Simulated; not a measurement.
A first try at vertical energies of changing the electron count of C2H8BSb, SMILES CC[BH][SbH2], using the Python package of the program (0.2.0).

`ip_c2h8bsb.py`
```python
"""Vertical ionisation energy of C2H8BSb."""

import dft as az


def single_point(molecule, charge=0, unpaired=0):
    calc = (
        molecule.calculation()
        .basis(gaussian="def2-TZVPX")
        .functional("hf")
    )
    if charge:
        calc = calc.charge(charge)
    if unpaired:
        calc = calc.spin("collinear", total=unpaired)
    return calc.run().report["free_energy_ev"]

c2h8bsb = (
    az.Crystal.molecule()
    .atom("C", (-0.6017, 1.3846, -0.201))
    .atom("C", (-0.0918, 0.4491, 0.8129))
    .atom("B", (1.0415, -0.4403, 0.1762))
    .atom("Sb", (0.7119, -1.8953, -1.4485))
    .atom("H", (-1.0968, 0.8762, -1.0878))
    .atom("H", (-1.4419, 2.0628, 0.2601))
    .atom("H", (0.1758, 2.1088, -0.5806))
    .atom("H", (-0.86, -0.1963, 1.1722))
    .atom("H", (0.3238, 1.0379, 1.7179))
    .atom("H", (2.1665, -0.3875, 0.6658))
    .atom("H", (-1.1053, -1.8023, -1.131))
    .atom("H", (0.8549, -3.2531, -0.3221))
)

# delta-SCF style differences, no relaxation
parent = single_point(c2h8bsb, 0, 0)
cation = single_point(c2h8bsb, 1, 1)
print(f"E(N)   = {parent:.5f} eV")
print(f"E(N-1) = {cation:.5f} eV  (1 unpaired)")
print(f"vertical ionisation energy {cation - parent:.3f} eV")
```

Output of `python ip_c2h8bsb.py`:
```text
Traceback (most recent call last):
  File "ip_c2h8bsb.py", line 35, in <module>
    parent = single_point(c2h8bsb, 0, 0)
  File "ip_c2h8bsb.py", line 16, in single_point
    return calc.run().report["free_energy_ev"]
           ~~~~~~~~^^
  ...
dft.GaussianBasisError: pseudopotentials/gaussian/def2-tzvpx.bse can't be read: No such file or directory (os error 2)
```
(Library frames cut from the traceback.)

Why does it end like this?

The fault: the library has no basis set of that name. The change:

```diff
--- before
+++ after
@@ -8,3 +8,3 @@
         molecule.calculation()
-        .basis(gaussian="def2-TZVPX")
+        .basis(gaussian="def2-TZVP")
         .functional("hf")
```

After the fix:

```console
$ python ip_c2h8bsb.py
E(N)   = -9369.36755 eV
E(N-1) = -9361.18239 eV  (1 unpaired)
vertical ionisation energy 8.185 eV
```

What to keep in mind:
- Total energies depend on the basis set; only differences at equal settings carry meaning.
- The geometry is a force-field or estimated start, not a minimum of this method, and the basis set is short of its limit. All parts are taken at fixed geometry, without zero-point energy. At an unrelaxed start these energies can be a whole eV from those at the minimum, and a small affinity can change sign.
- def2 sets replace the cores of elements past krypton by effective core potentials.
- Hartree-Fock leaves correlation out, so bond, atomisation and ionisation energies come out well too low.
- Finished in 21 s on 1 thread of AMD EPYC 7B13 (Zen 3), on a shared host, peak memory 0.57 GiB.
